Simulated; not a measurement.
# HfBO: one candidate of a structure search, part 2 of 4

The task: take a trial cell of HfBO to zero force and stress.

DFT PBE, scalar-relativistic, plane waves, PAW. Earlier steps stand in the parts before.

### Step 3. A loose first relaxation

input.yaml

```yaml
crystal:
  lattice:
    - [3.55817982, 0.0, 0.0]
    - [-1.77908991, 3.08147412, 0.0]
    - [0.0, 0.0, 7.63871003]
  atoms:
    - { symbol: Hf, position: [0.0, 0.0, 0.25] }
    - { symbol: Hf, position: [0.0, 0.0, 0.75] }
    - { symbol: B, position: [0.0, 0.0, 0.0] }
    - { symbol: B, position: [0.0, 0.0, 0.5] }
    - { symbol: O, position: [0.33333333, 0.66666667, 0.75] }
    - { symbol: O, position: [0.66666667, 0.33333333, 0.25] }
basis:
  ecutwfc: 420
kpoints:
  mp_grid: { grid: [6, 6, 2] }
hamiltonian:
  xc: pbe
scf:
  occupations: { method: gaussian, width: 0.1 }
  lower_state_search: "off"
output:
  forces: true
  stress: true
  eigenvalues: true
relax:
  adjacent_minimum: "off"
  f_tol: 0.04
  max_steps: 70
  cell: { stress_tol: 0.4 }
```

Launch:

```
> dft run input.yaml --threads 1 --pin off --max-ram 2048MiB --backend cpu --events-out ev --progress --plain --runs-dir out
```

Standard output:

```text
Warning: RAYON_NUM_THREADS=1 ignored (pool sized by the plan → 1); use --threads N
Engine: dft, aarch64-unknown-linux-gnu
Pseudopotentials: kind: paw
Pseudopotential: Hf, paw, valence charge 26, recommended cutoff 420 eV (normal), Hf.paw
Pseudopotential: B, paw, valence charge 3, recommended cutoff 420 eV (normal), B.paw
Pseudopotential: O, paw, valence charge 6, recommended cutoff 420 eV (normal), O.paw
Functional definition: PBE
  parameter kappa = 0.804
  parameter beta = 0.06672455060314922
  exchange = pbe_x(kappa = kappa, mu = beta*pi^2/3)
  correlation = pbe_c(beta = beta)
Crystal: 6 atoms, lattice volume = 83.754 Å³
Basis set: ecut = 420 eV, 1615 PW (Γ), exchange–correlation on 48×48×108 points (8 copies of the dense FFT grid, shifted against one another)
Bands: 42, of which v1, the nominal top of the filled ones, is band 35 counted from 1 (34 counted from 0)
Symmetry: 24 space group operations
Space group: P63/mmc (ITA 194), of the structure as read, at distance tolerance 4.4e-5 Å
k-points: 14 of 72
Non-local potential: Hf, projectors of the file, l = 0: 3, l = 1: 2, l = 2: 2, l = 3: 3
Non-local potential: B, projectors of the file, l = 0: 2, l = 1: 2, l = 2: 1
Non-local potential: O, projectors of the file, l = 0: 2, l = 1: 2, l = 2: 1
PAW form: soft (Blöchl's): semilocal exchange-correlation on the pseudo side does not see the compensation charge
PAW one-centre angular grid: Hf, 590 points (default); XC on 64 Gauss nodes
PAW one-centre angular grid: B, 110 points (default); XC on 64 Gauss nodes
PAW one-centre angular grid: O, 110 points (default); XC on 64 Gauss nodes
Initial density: superposition of atomic densities (neutral atoms: chi_scale 0, normalization atom), corrected by the library's trained network
Initial wavefunctions: pseudopotential atomic-orbital guess
Functional: x = pbe(κ = 0.804, μ = 0.2195149727645171), c = pbe(β = 0.06672455060314922)
SCF iter   1: F=—  HF=-32882.393139 eV  |F-HF|=—  |Δ(HF+E_count)|=         —  Δρ=3.02e-2  dr2=5.77e-1  ethr=1.77e-3  ⟨swp⟩=5.4  Hψ=2009  notcnv=0
preconditioner: auto → Resta (q_TF=auto, 2.648 Å⁻¹)  ε∞=5.5  [insulator: Δε(μ)=0.198 eV  Ē_g=15.577 eV  σ=0.100 eV  W_gap=0.82  n_scr=36 (ndim 8)  ℏωp=33.0 eV  f_vac=0.000  D(μ)=2.79/eV (n_scr^D=22)  ε∞_Penn≈5.5]
SCF iter   2: F=—  HF=-32882.269790 eV  |F-HF|=—  |Δ(HF+E_count)|=   1.23e-1  Δρ=1.69e-2  dr2=1.76e-1  ethr=8.24e-4  ⟨swp⟩=2.0  Hψ=767  notcnv=0  defer=21
SCF iter   3: F=—  HF=-32882.224502 eV  |F-HF|=—  |Δ(HF+E_count)|=   4.53e-2  Δρ=2.31e-3  dr2=4.47e-3  ethr=2.52e-4  ⟨swp⟩=2.0  Hψ=1102  notcnv=0  defer=21
SCF iter   4: F=—  HF=-32882.217661 eV  |F-HF|=—  |Δ(HF+E_count)|=   6.84e-3  Δρ=1.05e-3  dr2=7.53e-4  ethr=6.38e-6  ⟨swp⟩=2.1  Hψ=1150  notcnv=0  defer=21
SCF iter   5: F=—  HF=-32882.217828 eV  |F-HF|=—  |Δ(HF+E_count)|=   1.67e-4  Δρ=2.71e-4  dr2=1.01e-4  ethr=1.08e-6  ⟨swp⟩=2.0  Hψ=909  notcnv=0  defer=21
SCF iter   6: F=—  HF=-32882.217852 eV  |F-HF|=—  |Δ(HF+E_count)|=   2.41e-5  Δρ=8.17e-5  dr2=9.24e-6  ethr=1.44e-7  ⟨swp⟩=2.0  Hψ=909  notcnv=0  defer=21
SCF iter   7: F=—  HF=-32882.217895 eV  |F-HF|=—  |Δ(HF+E_count)|=   4.29e-5  Δρ=1.62e-5  dr2=2.30e-7  ethr=1.32e-8  ⟨swp⟩=2.1  Hψ=1039  notcnv=0  defer=21
SCF iter   8: F=-32882.217896 eV  HF=-32882.217896 eV  |F-HF|=3.10e-9  |Δ(HF+E_count)|=   1.59e-7  Δρ=3.68e-6  dr2=7.25e-9  ethr=1.43e-10  ⟨swp⟩=10.1  Hψ=2698  notcnv=0
SCF 1 converged in 8 iterations: F = -32882.217896 eV  dr2 = 7.25e-9
relax step   1: F+E_penalty+E_count = -32882.21789551 eV  Δ(F+E_penalty+E_count) = +0.000e0 eV  max|allowed force component| = 3.732e-16 eV/Å  Δτ_max = 0.0000 Å  P = +27.983 GPa  Ω = 83.754 Å³  (8 SCF iters, dr2 threshold 1.00e-7 eV, accepted)
Crystal: 6 atoms, lattice volume = 88.653 Å³
Basis set: ecut = 420 eV, 1713 PW (Γ), exchange–correlation on 48×48×108 points (8 copies of the dense FFT grid, shifted against one another)
Initial density: handed on by an earlier stage of this run
Initial wavefunctions: those handed on with the density
iter 1 solved again at ethr=6.37e-4 eV; its pass at ethr=3.10e-3 eV (dr2=4.46e-1 eV) is discarded
SCF iter   1: F=—  HF=-32883.854446 eV  |F-HF|=—  |Δ(HF+E_count)|=         —  Δρ=1.74e-2  dr2=4.54e-1  ethr=6.37e-4  ⟨swp⟩=1.0  Hψ=2838  notcnv=0
preconditioner: auto → LDOS  [metal: Δε(μ)=0.060 eV  Ē_g=15.576 eV  σ=0.100 eV  W_gap=0.31  n_scr=36 (ndim 8)  ℏωp=32.0 eV  f_vac=0.032  D(μ)=5.61/eV (n_scr^D=50)  β→1.0]
SCF iter   2: F=—  HF=-32883.732346 eV  |F-HF|=—  |Δ(HF+E_count)|=   1.22e-1  Δρ=6.98e-3  dr2=5.22e-2  ethr=6.37e-4  ⟨swp⟩=2.9  Hψ=852  notcnv=0
SCF iter   3: F=—  HF=-32883.743113 eV  |F-HF|=—  |Δ(HF+E_count)|=   1.08e-2  Δρ=4.68e-3  dr2=3.02e-2  ethr=7.45e-5  ⟨swp⟩=2.1  Hψ=1251  notcnv=0  defer=8
SCF iter   4: F=—  HF=-32883.727032 eV  |F-HF|=—  |Δ(HF+E_count)|=   1.61e-2  Δρ=2.49e-3  dr2=8.88e-3  ethr=4.32e-5  ⟨swp⟩=2.1  Hψ=1088  notcnv=0  defer=8
SCF iter   5: F=—  HF=-32883.724753 eV  |F-HF|=—  |Δ(HF+E_count)|=   2.28e-3  Δρ=9.27e-4  dr2=1.39e-3  ethr=1.27e-5  ⟨swp⟩=2.0  Hψ=925  notcnv=0  defer=8
SCF iter   6: F=—  HF=-32883.724479 eV  |F-HF|=—  |Δ(HF+E_count)|=   2.74e-4  Δρ=3.03e-4  dr2=1.32e-4  ethr=1.98e-6  ⟨swp⟩=2.0  Hψ=714  notcnv=0  defer=8
SCF iter   7: F=—  HF=-32883.724465 eV  |F-HF|=—  |Δ(HF+E_count)|=   1.37e-5  Δρ=6.64e-5  dr2=3.01e-6  ethr=1.89e-7  ⟨swp⟩=2.2  Hψ=1047  notcnv=0  defer=8
SCF iter   8: F=-32883.724465 eV  HF=-32883.724465 eV  |F-HF|=2.40e-7  |Δ(HF+E_count)|=   1.56e-7  Δρ=1.85e-5  dr2=2.54e-7  ethr=8.57e-10  ⟨swp⟩=9.0  Hψ=2868  notcnv=0
SCF 2 converged in 8 iterations: F = -32883.724465 eV  dr2 = 2.54e-7
relax step   2: F+E_penalty+E_count = -32883.72446529 eV  Δ(F+E_penalty+E_count) = -1.507e0 eV  max|allowed force component| = 7.278e-16 eV/Å  Δτ_max = 0.0000 Å  P = +16.175 GPa  Ω = 88.653 Å³  energy of the carried Pulay correction = -1.161e-2 eV  (8 SCF iters, dr2 threshold 6.00e-7 eV, accepted)
Crystal: 6 atoms, lattice volume = 92.687 Å³
Basis set: ecut = 420 eV, 1799 PW (Γ), exchange–correlation on 48×48×108 points (8 copies of the dense FFT grid, shifted against one another)
iter 1 solved again at ethr=2.44e-4 eV; its pass at ethr=3.10e-3 eV (dr2=1.71e-1 eV) is discarded
SCF iter   1: F=—  HF=-32884.837159 eV  |F-HF|=—  |Δ(HF+E_count)|=         —  Δρ=1.31e-2  dr2=1.74e-1  ethr=2.44e-4  ⟨swp⟩=1.6  Hψ=2980  notcnv=0
preconditioner: auto → LDOS  [metal: Δε(μ)=0.035 eV  Ē_g=15.460 eV  σ=0.100 eV  W_gap=0.19  n_scr=36 (ndim 8)  ℏωp=31.3 eV  f_vac=0.017  D(μ)=6.77/eV (n_scr^D=80)  β→1.0]
SCF iter   2: F=—  HF=-32884.812833 eV  |F-HF|=—  |Δ(HF+E_count)|=   2.43e-2  Δρ=3.59e-3  dr2=1.76e-2  ethr=2.44e-4  ⟨swp⟩=2.1  Hψ=914  notcnv=0
preconditioner: auto → Kerker (q_TF=auto, 2.604 Å⁻¹)  [metal: Δε(μ)=0.048 eV  Ē_g=15.342 eV  σ=0.100 eV  W_gap=0.26  n_scr=36 (ndim 8)  ℏωp=31.3 eV  f_vac=0.008  D(μ)=7.20/eV (n_scr^D=82)  β→0.5]
SCF iter   3: F=—  HF=-32884.811084 eV  |F-HF|=—  |Δ(HF+E_count)|=   1.75e-3  Δρ=1.67e-3  dr2=2.87e-3  ethr=2.51e-5  ⟨swp⟩=2.0  Hψ=1009  notcnv=0
SCF iter   4: F=—  HF=-32884.808831 eV  |F-HF|=—  |Δ(HF+E_count)|=   2.25e-3  Δρ=9.45e-4  dr2=9.43e-4  ethr=4.09e-6  ⟨swp⟩=2.0  Hψ=1089  notcnv=0
SCF iter   5: F=—  HF=-32884.808848 eV  |F-HF|=—  |Δ(HF+E_count)|=   1.69e-5  Δρ=2.66e-4  dr2=8.95e-5  ethr=1.35e-6  ⟨swp⟩=2.0  Hψ=926  notcnv=0
SCF iter   6: F=—  HF=-32884.808687 eV  |F-HF|=—  |Δ(HF+E_count)|=   1.61e-4  Δρ=7.23e-5  dr2=8.32e-6  ethr=1.28e-7  ⟨swp⟩=2.1  Hψ=901  notcnv=0
SCF iter   7: F=—  HF=-32884.808687 eV  |F-HF|=—  |Δ(HF+E_count)|=   1.27e-7  Δρ=2.23e-5  dr2=8.12e-7  ethr=1.19e-8  ⟨swp⟩=2.1  Hψ=994  notcnv=0
SCF iter   8: F=-32884.808687 eV  HF=-32884.808687 eV  |F-HF|=1.45e-8  |Δ(HF+E_count)|=   2.18e-7  Δρ=9.84e-6  dr2=1.15e-7  ethr=8.57e-10  ⟨swp⟩=7.1  Hψ=2610  notcnv=0
SCF 3 converged in 8 iterations: F = -32884.808687 eV  dr2 = 1.15e-7
relax step   3: F+E_penalty+E_count = -32884.80868687 eV  Δ(F+E_penalty+E_count) = -1.084e0 eV  max|allowed force component| = 7.432e-16 eV/Å  Δτ_max = 0.0000 Å  P = +12.418 GPa  Ω = 92.687 Å³  energy of the carried Pulay correction = -2.078e-2 eV  (8 SCF iters, dr2 threshold 6.00e-7 eV, accepted)
[... from here on, the SCF cycles and remarks between the steps are left out ...]
relax step   4: F+E_penalty+E_count = -32885.76575653 eV  Δ(F+E_penalty+E_count) = -9.571e-1 eV  max|allowed force component| = 5.752e-16 eV/Å  Δτ_max = 0.0000 Å  P = +9.345 GPa  Ω = 95.918 Å³  energy of the carried Pulay correction = -2.792e-2 eV  (8 SCF iters, dr2 threshold 6.00e-7 eV, accepted)
relax step   5: F+E_penalty+E_count = -32886.40999281 eV  Δ(F+E_penalty+E_count) = -6.442e-1 eV  max|allowed force component| = 1.804e-16 eV/Å  Δτ_max = 0.0000 Å  P = +4.702 GPa  Ω = 99.021 Å³  energy of the carried Pulay correction = -3.458e-2 eV  (7 SCF iters, dr2 threshold 6.00e-7 eV, accepted)
relax step   6: F+E_penalty+E_count = -32886.61203225 eV  Δ(F+E_penalty+E_count) = -2.020e-1 eV  max|allowed force component| = 3.870e-16 eV/Å  Δτ_max = 0.0000 Å  P = -0.645 GPa  Ω = 102.087 Å³  energy of the carried Pulay correction = -4.099e-2 eV  (8 SCF iters, dr2 threshold 6.00e-7 eV, accepted)
relax step   7: F+E_penalty+E_count = -32886.61389085 eV  Δ(F+E_penalty+E_count) = -1.859e-3 eV  max|allowed force component| = 7.401e-17 eV/Å  Δτ_max = 0.0000 Å  P = -0.095 GPa  Ω = 101.724 Å³  energy of the carried Pulay correction = -4.026e-2 eV  (5 SCF iters, dr2 threshold 6.00e-7 eV, accepted)
relax step   8: F+E_penalty+E_count = -32886.98971807 eV  Δ(F+E_penalty+E_count) = -3.758e-1 eV  max|allowed force component| = 1.434e-16 eV/Å  Δτ_max = 0.0000 Å  P = +3.471 GPa  Ω = 101.724 Å³  stress off target by 8.23e0 GPa  SCF on the basis re-selected at this cell (its energy is not comparable with the rows above)  (7 SCF iters)
relax step   9: F+E_penalty+E_count = -32887.04727692 eV  Δ(F+E_penalty+E_count) = -5.756e-2 eV  max|allowed force component| = 1.958e-16 eV/Å  Δτ_max = 0.0000 Å  P = +0.956 GPa  Ω = 103.940 Å³  energy of the carried Pulay correction = -4.578e-3 eV  (7 SCF iters, dr2 threshold 6.00e-7 eV, accepted)
relax step  10: F+E_penalty+E_count = -32887.05052186 eV  Δ(F+E_penalty+E_count) = -3.245e-3 eV  max|allowed force component| = 1.758e-16 eV/Å  Δτ_max = 0.0000 Å  P = +0.036 GPa  Ω = 104.821 Å³  energy of the carried Pulay correction = -6.589e-3 eV  (7 SCF iters, dr2 threshold 6.00e-7 eV, accepted)
Basis set: ecut = 420 eV, 2031 PW (Γ), exchange–correlation on 48×48×144 points (8 copies of the dense FFT grid, shifted against one another)
iter 1 solved again at ethr=1.42e-7 eV; its pass at ethr=3.10e-3 eV (dr2=9.96e-5 eV) is discarded
SCF iter   1: F=—  HF=-32887.057479 eV  |F-HF|=—  |Δ(HF+E_count)|=         —  Δρ=2.25e-4  dr2=7.43e-6  ethr=1.42e-7  ⟨swp⟩=3.1  Hψ=3459  notcnv=0
preconditioner: auto → Resta (q_TF=auto, 2.551 Å⁻¹)  ε∞=6.2  [insulator: Δε(μ)=0.119 eV  Ē_g=11.729 eV  σ=0.100 eV  W_gap=0.51  n_scr=36 (ndim 8)  ℏωp=26.7 eV  f_vac=0.004  D(μ)=3.46/eV (n_scr^D=36)  ε∞_Penn≈6.2]
SCF iter   2: F=—  HF=-32887.057550 eV  |F-HF|=—  |Δ(HF+E_count)|=   7.04e-5  Δρ=1.09e-4  dr2=1.53e-6  ethr=1.06e-8  ⟨swp⟩=2.0  Hψ=1039  notcnv=0
SCF iter   3: F=—  HF=-32887.057564 eV  |F-HF|=—  |Δ(HF+E_count)|=   1.37e-5  Δρ=3.29e-5  dr2=1.59e-7  ethr=2.18e-9  ⟨swp⟩=2.0  Hψ=966  notcnv=0
SCF iter   4: F=—  HF=-32887.057566 eV  |F-HF|=—  |Δ(HF+E_count)|=   2.11e-6  Δρ=6.84e-6  dr2=1.02e-8  ethr=2.26e-10  ⟨swp⟩=2.0  Hψ=988  notcnv=0
iter 5 did not close the SCF: its close was put off for the readings that it lacked (scf_convergence_deferred on its scf_iter line)
SCF iter   5: F=-32887.057566 eV  HF=-32887.057566 eV  |F-HF|=5.17e-10  |Δ(HF+E_count)|=   5.27e-8  Δρ=1.50e-6  dr2=1.51e-9  ethr=1.46e-11  ⟨swp⟩=2.0  Hψ=1076  notcnv=0
SCF iter   6: F=-32887.057566 eV  HF=-32887.057566 eV  |F-HF|=1.46e-11  |Δ(HF+E_count)|=   1.00e-9  Δρ=2.16e-7  dr2=7.49e-11  ethr=2.16e-12  ⟨swp⟩=2.8  Hψ=2143  notcnv=0
SCF 11 converged in 6 iterations: F = -32887.057566 eV  dr2 = 7.49e-11
relax step  11: F+E_penalty+E_count = -32887.05756579 eV  Δ(F+E_penalty+E_count) = -7.044e-3 eV  max|allowed force component| = 8.789e-17 eV/Å  Δτ_max = 0.0000 Å  P = +0.061 GPa  Ω = 104.821 Å³  stress off target by 2.48e-1 GPa  SCF on the basis re-selected at this cell (its energy is not comparable with the rows above)  (6 SCF iters)
basis re-selected at this cell: Δ(F+E_penalty+E_count) = -7.044e-3 eV, ΔP = +0.026 GPa vs the last step (what re-selecting the basis moved, of the pressure what is left beyond the Pulay correction that the steps carried, after the strain that the cell walked since its last selection, with what the two solves' SCF thresholds leave and, on support functions, any second-order correction that the steps lacked; it is no measure of the basis error at this ecutwfc). The dense FFT grid was sized anew with the basis: this SCF ran on 24×24×72 points, the steps before it on 24×24×64, so part of this shift can come from that change (see relax.cell in the input reference). This SCF's stress stands 2.48e-1 GPa from its target on what of the cell is left free (relax.cell.stress_tol is 4.00e-1 GPa) and its largest allowed force component is 8.79e-17 eV/Å (relax.f_tol is 4.00e-2 eV/Å): within both
SCF converged after 6 iterations
Free energy (F): -32887.057566 eV
Harris-Foulkes:  -32887.057566 eV  (|F-HF|=1.46e-11)
Internal energy: -32887.040246 eV  (E = F + TS)
E sigma→0 (E₀):  -32887.048906 eV
Entropy (-TS):   -0.017320 eV (-2.887 meV/atom)
Fermi energy:    10.102015 eV
--- Per-component energies (eV) ---
  E_band       = -461.613018
  E_kinetic    = 1269.381954
  E_local      = -16098.307629  (includes V_loc(G=0)·N_el)
  E_nonlocal   = -2360.598144
  E_hartree    = 7371.960765
  E_xc         = -802.234517
  E_vxc        = -783.955811  (∫ρ·V_xc dr)
  E_paw        = -14329.201541  (= ΣΔE_a)
  E_vpaw       = 2767.939284  (= ΣTr[D̂ρ^β])
  E_aug_tail   = 0.004968  (compensation charges beyond the density's cutoff)
  E_ewald      = -7938.046102
  E_smearing   = -0.017320  (= −TS)
  E_closure    = -0.000000  (closes the sum)
  Σ components = -32887.057566   (vs F -32887.057566, Δ=0.00e0)
--- Forces (eV/Å), atoms counted from 1 ---
  atom   1  Hf     0.00000000     0.00000000    -0.00000000
  atom   2  Hf     0.00000000    -0.00000000     0.00000000
  atom   3  B      0.00000000     0.00000000     0.00000000
  atom   4  B     -0.00000000     0.00000000    -0.00000000
  atom   5  O     -0.00000000     0.00000000    -0.00000000
  atom   6  O      0.00000000    -0.00000000     0.00000000
  max |Σ_I F_I| component: 8.33e-17 eV/Å
--- Stress (GPa, compression-positive) ---
       -0.032148       0.000000       0.000000
        0.000000      -0.032148      -0.000000
        0.000000      -0.000000       0.247900
  P = ⅓ Tr σ = 0.0612 GPa (0.612 kbar)
--- Band table (eV; the first three rows and the last of 14) ---
  k-point 0: bands = ["-52.6999", "-52.6999", "-21.4656", "-21.4656", "-21.4654", "-21.4654", "-21.1671", "-21.1653", "-10.5987", "-10.5943", "-2.6175", "-2.6175", "-2.6059", "-2.6059", "-2.6058", "-2.6058", "-2.5838", "-2.5829", "-2.5674", "-2.5674", "-2.5671", "-2.5664", "-2.5664", "-2.5662", "2.8200", "2.8200", "2.8235", "2.8235", "3.0752", "3.3143", "4.9323", "6.3875", "6.9241", "10.8152", "11.3882", "11.3882", "11.4106", "11.4786", "12.7160", "12.7160", "13.4368", "13.4368"]
  k-point 1: bands = ["-52.6999", "-52.6999", "-21.4655", "-21.4655", "-21.4655", "-21.4655", "-21.1662", "-21.1662", "-10.5965", "-10.5965", "-2.6175", "-2.6175", "-2.6058", "-2.6058", "-2.6058", "-2.6058", "-2.5834", "-2.5834", "-2.5669", "-2.5669", "-2.5669", "-2.5669", "-2.5666", "-2.5666", "2.8218", "2.8218", "2.8218", "2.8218", "3.2015", "3.2015", "5.3003", "5.3003", "8.9532", "8.9532", "11.4626", "11.4626", "11.8083", "11.8083", "11.8083", "11.8083", "14.7961", "14.7961"]
  k-point 2: bands = ["-52.6967", "-52.6967", "-21.5917", "-21.5914", "-21.4872", "-21.4869", "-21.1583", "-21.1568", "-10.3490", "-10.3454", "-2.6323", "-2.6323", "-2.6161", "-2.6158", "-2.6093", "-2.6092", "-2.6035", "-2.6034", "-2.5683", "-2.5673", "-2.5617", "-2.5606", "-2.5470", "-2.5454", "2.5990", "2.7068", "3.1853", "3.1894", "3.4899", "3.5028", "4.8039", "6.2331", "7.1821", "10.7609", "11.1051", "11.1510", "11.6249", "12.3181", "12.5354", "12.6805", "13.1061", "13.1859"]
  k-point 13: bands = ["-52.6853", "-52.6853", "-21.9042", "-21.9042", "-21.6652", "-21.6652", "-21.1272", "-21.1272", "-9.4957", "-9.4957", "-2.7292", "-2.7292", "-2.6462", "-2.6462", "-2.6140", "-2.6140", "-2.6005", "-2.6005", "-2.5863", "-2.5863", "-2.5445", "-2.5445", "-2.5341", "-2.5341", "3.2451", "3.2451", "4.3442", "4.3442", "4.7195", "4.7195", "5.2992", "5.2992", "8.9581", "8.9581", "9.2436", "9.2436", "9.6183", "9.6183", "11.0991", "11.0991", "12.5960", "12.5960"]
--- Relaxed structure (9 steps of the walk, 9 accepted, 2 SCFs on fresh bases) ---
  F+E_penalty+E_count = -32887.05756579 eV   max|allowed force component| = 8.789e-17 eV/Å   (the final SCF, on the basis selected at the relaxed cell)
  cell:  # Å, volume = 104.8207 Å³
    - [3.5266497882384873, -2.113157336278825e-32, -1.7457036829522398e-17]
    - [-1.7633248941192436, 3.054168306865541, 8.728518414761202e-18]
    - [-3.747681369942874e-17, 9.414914798895874e-33, 9.731765563436694]
  atoms:
    - { symbol: Hf, position: [2.580746125478896e-32, 3.89402784709746e-32, 0.25000000000000006] }
    - { symbol: Hf, position: [-6.162975822039155e-33, -3.899757039409112e-32, 0.7500000000000003] }
    - { symbol: B, position: [-4.5811312328851304e-33, 6.510445808696372e-34, 1.2693926397739735e-35] }
    - { symbol: B, position: [-2.311115933264683e-33, 6.093777276939808e-34, 0.5000000000000001] }
    - { symbol: O, position: [0.3333333333333333, 0.6666666666666666, 0.7500000000000003] }
    - { symbol: O, position: [0.6666666666666666, 0.3333333333333333, 0.25000000000000006] }
```

Wall time 48 s (1 thread of Arm Neoverse V1, shared host); peak memory 0.39 GiB.

Relaxation path:

```
step  E - E(step 1) (eV/cell)  largest force component (eV/Å)  pressure (GPa)  volume (Å³)
   1                   0.0000                          0.0000           27.98        83.75
   2                  -1.5066                          0.0000           16.17        88.65
   3                  -2.5908                          0.0000           12.42        92.69
   4                  -3.5479                          0.0000            9.34        95.92
   5                  -4.1921                          0.0000            4.70        99.02
   6                  -4.3941                          0.0000           -0.64       102.09
   7                  -4.3960                          0.0000           -0.09       101.72
   8                  -4.7718                          0.0000            3.47       101.72
   9                  -4.8294                          0.0000            0.96       103.94
  10                  -4.8326                          0.0000            0.04       104.82
  11                  -4.8397                          0.0000            0.06       104.82
```

Step 1 is the start. Steps 8, 11 each repeat the geometry before them on a plane-wave basis chosen anew, so the energy can jump there without any move.

|  | before | after | change |
| --- | --- | --- | --- |
| a (Å) | 3.558 | 3.527 | -0.9 % |
| b (Å) | 3.558 | 3.527 | -0.9 % |
| c (Å) | 7.639 | 9.732 | +27.4 % |
| volume (Å³/atom) | 13.96 | 17.47 | +25.2 % |
| shortest distance (Å) | 1.910 | 2.036 | +6.6 % |
| space group (0.01 Å) | P6_3/mmc | P6_3/mmc | same |

Forces and stress were held to the start's 24 operations: a distortion of lower symmetry was not tested.

(Part 2 of 4 ends here.)
